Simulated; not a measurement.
# Li3Al: a trial structure relaxed, part 2 of 2

Where does this trial cell of Li3Al go when cell and atoms are let free?

DFT PBE, scalar-relativistic, plane waves, PAW.

## (4) Final relaxation

The end of the coarse run is made exact in the group found at a tolerance of 0.06 Å and reduced to its primitive cell.

The input, input.yaml:

```yaml
crystal:
  lattice:
    - [4.8016422956, 0.0, 0.0]
    - [-2.4008211478, 4.1583442079, 0.0]
    - [0.0, 0.0, 5.426399658]
  atoms:
    - { symbol: Li, position: [0.0, 0.0, 0.5] }
    - { symbol: Li, position: [0.3333333333, 0.6666666667, 0.0] }
    - { symbol: Li, position: [0.6666666667, 0.3333333333, 0.0] }
    - { symbol: Al, position: [0.0, 0.0, 0.0] }
basis:
  ecutwfc: 420
kpoints:
  mp_grid: { grid: [12, 12, 8] }
hamiltonian:
  xc: pbe
scf:
  occupations: { method: gaussian, width: 0.1 }
output:
  forces: true
  stress: true
  eigenvalues: true
relax:
  adjacent_minimum: "off"
  f_tol: 0.01
  max_steps: 80
  cell: { stress_tol: 0.05 }
```

Started as:

```sh
$ dft run input.yaml --threads 1 --pin off --max-ram 2560MiB --backend cpu --events-out ev --progress --plain --runs-dir out
```

Output, shortened:

```text
Warning: RAYON_NUM_THREADS=1 ignored (pool sized by the plan → 1); use --threads N
[...]
Pseudopotentials: kind: paw
Pseudopotential: Li, paw, valence charge 3, recommended cutoff 420 eV (normal), Li.paw
Pseudopotential: Al, paw, valence charge 3, recommended cutoff 420 eV (normal), Al.paw
Functional definition: PBE
[...]
Crystal: 4 atoms, lattice volume = 108.348 Å³
Basis set: ecut = 420 eV, 2059 PW (Γ), exchange–correlation on 72×72×80 points (8 copies of the dense FFT grid, shifted against one another)
Bands: 10, of which v1, the nominal top of the filled ones, is band 6 counted from 1 (5 counted from 0)
Symmetry: 24 space group operations
Space group: P6/mmm (ITA 191), of the structure as read, at distance tolerance 4.8e-5 Å
k-points: 95 of 1152
[...]
SCF iter   1: F=—  HF=-1150.455558 eV  |F-HF|=—  |Δ(HF+E_count)|=         —  Δρ=9.82e-4  dr2=1.62e-3  ethr=1.77e-3  ⟨swp⟩=5.6  Hψ=6493  notcnv=0
[...]
        0.013911      -0.000000       0.000000
       -0.000000       0.013911       0.000000
        0.000000       0.000000      -0.040350
  P = ⅓ Tr σ = -0.0042 GPa (-0.042 kbar)
--- Band table (eV; the first three rows and the last of 95) ---
  k-point 0: bands = ["-46.4107", "-45.6015", "-45.5749", "-4.6697", "-0.1152", "1.7595", "1.7595", "2.2269", "3.3507", "3.3507"]
[...]
--- Relaxed structure (2 steps of the walk, 2 accepted, 1 SCFs on fresh bases) ---
  F+E_penalty+E_count = -1150.45571250 eV   max|allowed force component| = 1.295e-16 eV/Å   (the final SCF, on the basis selected at the relaxed cell)
  cell:  # Å, volume = 108.4484 Å³
    - [4.807810485404143, 0.0, 0.0]
    - [-2.4039052427020713, 4.16368601694118, 0.0]
    - [0.0, 0.0, 5.417485817614383]
  atoms:
    - { symbol: Li, position: [2.0537354688155794e-35, 9.648922384048793e-37, 0.5] }
    - { symbol: Li, position: [0.3333333333333333, 0.6666666666666667, 0.0] }
    - { symbol: Li, position: [0.6666666666666667, 0.3333333333333333, 0.0] }
    - { symbol: Al, position: [-8.132307880591769e-36, -2.894676715214638e-36, 0.0] }
```

It took 41 s on 1 thread of Intel Xeon at 2.50GHz (Skylake/Cascade Lake), shared host; peak memory 0.45 GiB.

Relaxation path:

| step | E - E(step 1) (eV/cell) | largest force component (eV/Å) | pressure (GPa) | volume (Å³) |
| --- | --- | --- | --- | --- |
| 1 | 0.0000 | 0.0000 | 0.02 | 108.35 |
| 2 | -0.0001 | 0.0000 | 0.00 | 108.45 |
| 3 | -0.0002 | 0.0000 | 0.00 | 108.45 |

Step 1 is the start. Step 3 repeats the geometry before it on a plane-wave basis chosen anew for that cell, so its energy need not be comparable with the rows above.

|  | before | after | change |
| --- | --- | --- | --- |
| a (Å) | 4.802 | 4.808 | +0.1 % |
| b (Å) | 4.802 | 4.808 | +0.1 % |
| c (Å) | 5.426 | 5.417 | -0.2 % |
| volume (Å³/atom) | 27.09 | 27.11 | +0.1 % |
| shortest distance (Å) | 2.713 | 2.709 | -0.2 % |
| space group (0.01 Å) | P6/mmm | P6/mmm | same |

Forces and stress were held to the start's 24 operations: a distortion of lower symmetry was not tested.

## (5) Changing settings: occupations.method fermi_dirac, occupations.width 0.005

Changes to input.yaml since step 4:

```diff
@@ -17,7 +17,7 @@
 scf:
-  occupations: { method: gaussian, width: 0.1 }
+  occupations: { method: fermi_dirac, width: 0.005 }
 output:
   forces: true
+  eigenvalues: true
   stress: true
-  eigenvalues: true
 relax:
```

Started as:

```sh
$ dft run input.yaml --threads 1 --pin off --max-ram 2560MiB --backend cpu --events-out ev --progress --plain --runs-dir out
```

Output, shortened:

```text
Warning: RAYON_NUM_THREADS=1 ignored (pool sized by the plan → 1); use --threads N
[...]
Pseudopotentials: kind: paw
Pseudopotential: Li, paw, valence charge 3, recommended cutoff 420 eV (normal), Li.paw
Pseudopotential: Al, paw, valence charge 3, recommended cutoff 420 eV (normal), Al.paw
Functional definition: PBE
[...]
Crystal: 4 atoms, lattice volume = 108.348 Å³
Basis set: ecut = 420 eV, 2059 PW (Γ), exchange–correlation on 72×72×80 points (8 copies of the dense FFT grid, shifted against one another)
Bands: 10, of which v1, the nominal top of the filled ones, is band 6 counted from 1 (5 counted from 0)
Symmetry: 24 space group operations
Space group: P6/mmm (ITA 191), of the structure as read, at distance tolerance 4.8e-5 Å
k-points: 95 of 1152
[...]
SCF iter   1: F=—  HF=-1150.444684 eV  |F-HF|=—  |Δ(HF+E_count)|=         —  Δρ=9.86e-4  dr2=2.62e-3  ethr=1.77e-3  ⟨swp⟩=6.2  Hψ=6430  notcnv=0
[...]
        0.017135       0.000000       0.000000
        0.000000       0.017135       0.000000
        0.000000       0.000000      -0.042913
  P = ⅓ Tr σ = -0.0029 GPa (-0.029 kbar)
--- Band table (eV; the first three rows and the last of 95) ---
  k-point 0: bands = ["-46.4011", "-45.6096", "-45.5830", "-4.6729", "-0.1155", "1.7548", "1.7548", "2.2277", "3.3452", "3.3452"]
[...]
--- Relaxed structure (2 steps of the walk, 2 accepted, 1 SCFs on fresh bases) ---
  F+E_penalty+E_count = -1150.44494702 eV   max|allowed force component| = 7.170e-17 eV/Å   (the final SCF, on the basis selected at the relaxed cell)
  cell:  # Å, volume = 108.4691 Å³
    - [4.808332540966734, 0.0, 0.0]
    - [-2.404166270483367, 4.164138130320572, 0.0]
    - [0.0, 0.0, 5.417344836720203]
  atoms:
    - { symbol: Li, position: [-1.9336932481437517e-34, -1.828470791777246e-34, 0.5] }
    - { symbol: Li, position: [0.3333333333333333, 0.6666666666666667, 0.0] }
    - { symbol: Li, position: [0.6666666666666667, 0.3333333333333333, 0.0] }
    - { symbol: Al, position: [3.9436772341861655e-36, -6.898979504594885e-35, 0.0] }
```

Wall time 40 s (1 thread of Intel Xeon at 2.50GHz (Skylake/Cascade Lake), shared host); peak memory 0.46 GiB.

| run | ending | energy change | pressure (GPa) | gap (eV) | force (eV/Å) | cycles | time |
| --- | --- | --- | --- | --- | --- | --- | --- |
| step 4 | converged | 0 | 0.0 | 0.00 | 0.00 | - | 41 s |
| variant | converged | +0.4 meV/atom (σ→0) | 0.0 | 0.00 | 0.00 | 19 | 40 s |

Changing the smearing leaves the energy as it was (+0.4 meV/atom).

## (6) Outcome

What follows sums up all 2 parts. Changes of volume or cell count from the first structure of part 1.

| quantity | value |
| --- | --- |
| symmetry at the end (tolerance 0.05 Å) | space group P6/mmm (No. 191) |
| conventional cell | a = 4.808 Å, b = 4.808 Å, c = 5.417 Å, α = 90.00°, β = 90.00°, γ = 120.00° |
| volume | 27.11 Å³/atom |
| energy over the elements | +0.28 eV/atom |
| gap on the mesh | none (metal) |

The space group P6/mmm (No. 191) is kept, and the volume per atom grows by 112.9 % from the first guess. The formation energy is positive, so the separate elements lie lower. No finished test with a distortion of lower symmetry is shown, so the end may be a saddle point.
